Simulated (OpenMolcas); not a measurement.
# A workflow on Si

Aim: a series of 9 runs (ROHF/cc-pVDZ, CASSCF(4,4)/cc-pVDZ, CASPT2(4,4)/cc-pVDZ, CASPT2[IPEA 0](4,4)/cc-pVDZ, SC-NEVPT2(4,4)/cc-pVDZ, PC-NEVPT2(4,4)/cc-pVDZ, MC-PDFT[tPBE](4,4)/cc-pVDZ, MC-PDFT[ftPBE](4,4)/cc-pVDZ, and more) of Si. 

Program for the calculation: OpenMolcas 26.06.

88 further runs of the same task are left out: 88 set aside as unsound or not needed.

## (1) A single-point energy at ROHF/cc-pVDZ (run 1)

step1.inp reads:

```
* Si Hartree-Fock

&GATEWAY
  BasLib
  $CurrDir
  Coord
  1
  angstrom
  Si       0.000000       0.000000       0.000000
  Basis
  cc-pVDZ
  Group
  NoSym

&SEWARD

&SCF
  UHF
  Spin
  3
  PrOrbitals
  1 2

&RASSCF
  FileOrb
  $Project.UnaOrb
  Spin
  3
  Nactel
  2 0 0
  Inactive
  6
  Ras2
  2
  OutOrbitals
  Canonical
  OrbListing
  Nothing
```

The basis set cc-pVDZ is read from a file made from the Basis Set Exchange's data (not shown).

On the command line:

```sh
$ export MOLCAS_MEM=1860
$ pymolcas step1.inp > step1.log
```

Output:

```text
--- Start Module: gateway ---

                                              &GATEWAY

                       available to each process: 1.9 GB of memory, 1 thread

 Basis Set     1 Label: SI.CC-PVDZ
 Basis set is read from library:.
 basistype.tbl is not found

++    Symmetry information:
      ---------------------

                    Character Table for C1

                             E
                    a        1  x, y, xy, Rz, z, xz, Ry, yz, Rx, I
--

++    Basis set information:
      ----------------------

      Basis set label: SI.CC-PVDZ.........

      Electronic valence basis set:
      ------------------
      Associated Effective Charge  14.000000 au
      Associated Actual Charge     14.000000 au
      Nuclear Model: Point charge

      Shell  nPrim  nBasis  Cartesian Spherical Contaminant
         s      12       4        X
         p       8       3        X
         d       1       1                 X
--

++    Molecular structure info:
      -------------------------

                    ************************************************
                    **** Cartesian Coordinates / bohr, angstrom ****
                    ************************************************

     Center  Label                x              y              z                     x              y              z
        1      SI1              0.000000       0.000000       0.000000              0.000000       0.000000       0.000000
--

            Nuclear Potential Energy              0.00000000 au

--- Stop Module: gateway /rc=_RC_ALL_IS_WELL_ ---

--- Start Module: seward ---

                                              &SEWARD

                       available to each process: 1.9 GB of memory, 1 thread

               SEWARD will generate:
                  Multipole Moment integrals up to order  2
                  Kinetic Energy integrals
                  Nuclear Attraction integrals (point charge)
                  One-Electron Hamiltonian integrals
                  Velocity integrals
                  Orbital angular momentum around (  0.0000   0.0000   0.0000 )
                  Velocity quadrupole around (  0.0000   0.0000   0.0000 )
                  Two-Electron Repulsion integrals

                   Integrals are discarded if absolute value <: 1.00E-14
                   Integral cutoff threshold is set to       <: 1.00E-16

            Nuclear Potential Energy              0.00000000 au

      Basis set specifications :
      Symmetry species         a
      Basis functions           18

--- Stop Module: seward /rc=_RC_ALL_IS_WELL_ ---

--- Start Module: scf ---

                                                &SCF

                       available to each process: 1.9 GB of memory, 1 thread

++    Input section:
      --------------

      Header of the integral files:

      Cartesian coordinates in angstrom:
      -----------------------------------------------------
      No.  Label        X            Y            Z
      -----------------------------------------------------
       1   SI1        0.00000000   0.00000000   0.00000000
      -----------------------------------------------------
      Nuclear repulsion energy =    0.00000000
--

++    Orbital specifications:
      -----------------------

      Symmetry species               1
                                     a
      Frozen orbitals                0
      Start temperature = 0.500
      End temperature   = 0.010
      Temperature Factor= 0.460
      Deleted orbitals               0
      Total number of orbitals      18
      Number of basis functions     18
--

      Molecular charge                           0.000

++    Optimization specifications:
      ----------------------------

      SCF Algorithm: Conventional USCF
      D(i)-D(i-1) density differences are used
      Number of density matrices in core                 5
      Maximum number of NDDO SCF iterations            400
      Maximum number of HF SCF iterations              400
      Threshold for SCF energy change             1.00E-09
      Threshold for density matrix                1.00E-04
      Threshold for Fock matrix                   1.50E-04
      Threshold for linear dependence             1.00E-09
      Threshold at which DIIS is turned on        1.50E-01
      Maximum depth in the DIIS procedure                5
      Maximum depth in the BFGS Hessian update          30
      Threshold at which QNR/C2DIIS is turned on  7.50E-02
      Threshold for Norm(delta) (QNR/C2DIIS)      1.00E-03
      All orbitals punched on: UHFORB
--

      Input vectors read from INPORB
      Orbital file label: *Guess orbitals

++ Convergence information
                               UHF SCF        iterations: Energy and convergence statistics

Iter     Tot. SCF        One-elec.       Two-elec.     Energy      Max Dij or  Max Fij      DNorm      TNorm      AccCon     Time
         Energy          Energy          Energy        Change      Delta Norm                                                in Sec.
   1  -288.368444747  -400.128071346   111.759626599   0.00E+00    7.26E-02*   9.29E-02*    5.29E+00   5.09E+01   None         0.
   2  -288.013159257  -398.875820881   110.862661624   3.55E-01*   5.53E-02*   6.78E-15     4.35E+00   5.07E+01   EDIIS        0.
   3  -288.548282764  -399.706744766   111.158462003  -5.35E-01*   3.04E-02*   1.86E-02*    1.07E+00   5.08E+01   EDIIS        0.
[... 10 lines of this table left out ...]
  14  -288.849722473  -400.549398684   111.699676210  -1.73E-03*   1.72E-02*   9.01E-03*    2.26E-01   5.10E+01   EDIIS        0.

       Fermi aufbau procedure completed!
      nOcc(alpha)=    8
      nOcc(beta) =    6

[... 6 lines left out ...]
       Convergence after  19 Iterations
[... 3 lines left out ...]
 *                                             SCF/KS-DFT Program, Final results                                             *
 *                                                       Final Results                                                       *
[... 98 lines left out ...]
      Title: Natural orbitals
[... 29 lines left out ...]
      Dipole Moment (debye):
[... 30 lines left out ...]
      Nuclear repulsion energy =    0.00000000
[... 15 lines left out ...]
++    Orbital specifications:
      -----------------------

      Symmetry species                           1
                                                 a
      Frozen orbitals                            0
      Inactive orbitals                          6
      Active orbitals                            2
      RAS1 orbitals                              0
      RAS2 orbitals                              2
      RAS3 orbitals                              0
      Secondary orbitals                        10
      Deleted orbitals                           0
      Number of basis functions                 18
--

++    CI expansion specifications:
      ----------------------------

      Number of CSFs                             1
      Number of determinants                     1
      Number of root(s) required                 1
      Root chosen for geometry opt.              1
      CI root used                               1

      highest root included in the CI            1
      max. size of the explicit Hamiltonian      1
--

++    Optimization specifications:
      ----------------------------

      RASSCF algorithm: Conventional
      Maximum number of macro iterations       200
      Maximum number of SX iterations          100
      Threshold for RASSCF energy            1.000E-08
      Threshold for max MO rotation          1.000E-01
      Threshold for max BLB element          1.000E-04
      Level shift parameter                  5.000E-01
      Make Quasi-Newton update
--

      The MO-coefficients are taken from the file:
      step1.UnaOrb
      Title:UHF natural orbitals

      Total molecular charge    0.00

      ************************************************************************************************************************
      *                                            Wave function control section                                             *
      ************************************************************************************************************************

                                         RASSCF iterations: Energy and convergence statistics
                                         ----------------------------------------------------

          iter iter root      energy       change     param      element    value   shift minimum  type update hh:mm:ss
 Nr of preliminary CI iterations:   1
        1   1    4    1  -288.84641280    0.00E+00  -2.01E-03    6   9 1  5.53E-03*  0.29   0.00    SX    NO    0:00:00
        2   1    4    1  -288.84643322   -2.04E-05*  7.95E-04    6   9 1  2.18E-03*  0.29   0.00    SX    NO    0:00:00
        3   1    4    1  -288.84643632   -3.09E-06* -3.15E-04    6   9 1  8.66E-04*  0.29   0.00    SX    NO    0:00:00
        4   1    4    1  -288.84643682   -5.02E-07*  1.25E-04    6   9 1  3.43E-04*  0.29   0.00    SX    NO    0:00:00
        5   1    3    1  -288.84643690   -8.48E-08*  8.88E-05    6   9 1  1.36E-04*  0.29   1.71    LS   YES    0:00:00
        6   1    3    1  -288.84643692   -1.77E-08*  9.68E-06    6  13 1  2.29E-05   0.29   1.00    QN   YES    0:00:00
        7   1    3    1  -288.84643692   -3.98E-10   7.09E-06    6  13 1  9.29E-06   0.29   1.78    QN   YES    0:00:00
      Convergence after  7 iterations
        8   1    3    1  -288.84643692   -9.82E-11   7.09E-06    7  10 1 -4.55E-07   0.29   1.78    QN   YES    0:00:00

      ************************************************************************************************************************
                                                      Wave function printout:
                       occupation of active orbitals, and spin coupling of open shells (u,d: Spin up or down)
      ************************************************************************************************************************

      Note: transformation to natural orbitals
      has been made, which may change the order of the CSFs.

      printout of CI-coefficients larger than  0.05 for root  1
      energy=    -288.846437
      conf/sym  11     Coeff  Weight
             1  uu   1.00000 1.00000

      Natural orbitals and occupation numbers for root  1
      sym 1:   1.000000   1.000000

      ************************************************************************************************************************
      *                                                    Final results                                                     *
      ************************************************************************************************************************

++    Final optimization conditions:
      ------------------------------

      Average CI energy                            -288.84643692
      RASSCF energy for state  1                   -288.84643692
      Super-CI energy                                -0.00000000
      RASSCF energy change                           -0.00000000
      Max change in MO coefficients               2.685E-05
      Max non-diagonal density matrix element     7.089E-06
      Maximum BLB matrix element                 -4.548E-07
      (orbital pair   7,  10 in symmetry   1)
      Norm of electronic gradient            9.149E-07
--

      Final state energy(ies):
      ------------------------

::    RASSCF root number  1 Total energy:   -288.84643692
      Von Neumann Entropy (Root   1) =  1.00000

      Mulliken population analysis for root number:  1
      -----------------------------------------------

++    Molecular charges:
      ------------------

      Mulliken charges per centre
      ---------------------------

                SI1
      Total   14.0000

      N-E     -0.0000

      Total electronic charge=   14.000000

      Total            charge=   -0.000000
--

      Expectation values of various properties for root number:  1
      -----------------------------------------------------------

++    Molecular properties:
      ---------------------

      Charge (e):
                      =   -0.0000
      Dipole Moment (debye):
      Origin of the operator (angstrom)=    0.0000    0.0000    0.0000
                   X= -3.1328E-13               Y=  6.8560E-14               Z=  1.2440E-13           Total=  3.4398E-13
      Quadrupole Moment (debye*angstrom):
      Origin of the operator (angstrom)=    0.0000    0.0000    0.0000
                  XX= -1.5782E+01              XY= -5.4812E-01              XZ=  3.8109E-02              YY= -1.1174E+01
                  YZ= -3.2484E-01              ZZ= -1.5824E+01
      In traceless form (debye*angstrom)
                  XX= -2.2831E+00              XY= -8.2219E-01              XZ=  5.7163E-02              YY=  4.6287E+00
                  YZ= -4.8726E-01              ZZ= -2.3457E+00
--

      Mulliken spin population analysis for root number:  1
      ---------------------------------------------------

++    Molecular charges:
      ------------------

      Mulliken spin population per centre
      ---------------------------

                SI1
      Total    2.0000

      Total electronic spin=    2.000000
--

      Canonical orbitals are written to the RASORB file
      Natural orbitals for root   1 are written to the RASORB.1 file
      Spin density orbitals for root   1 are written to the SPDORB.1 file

--- Stop Module: rasscf /rc=_RC_ALL_IS_WELL_ ---

.##################.
.# Happy landing! #.
.##################.

    Timing: Wall=2.84 User=2.30 System=0.53
```

Wall time 3.3 s (1 thread of Intel Xeon Platinum 8259CL at 2.50GHz (Skylake/Cascade Lake), shared host); peak memory 0.37 GiB.

(Part 1 of 2 ends here.)
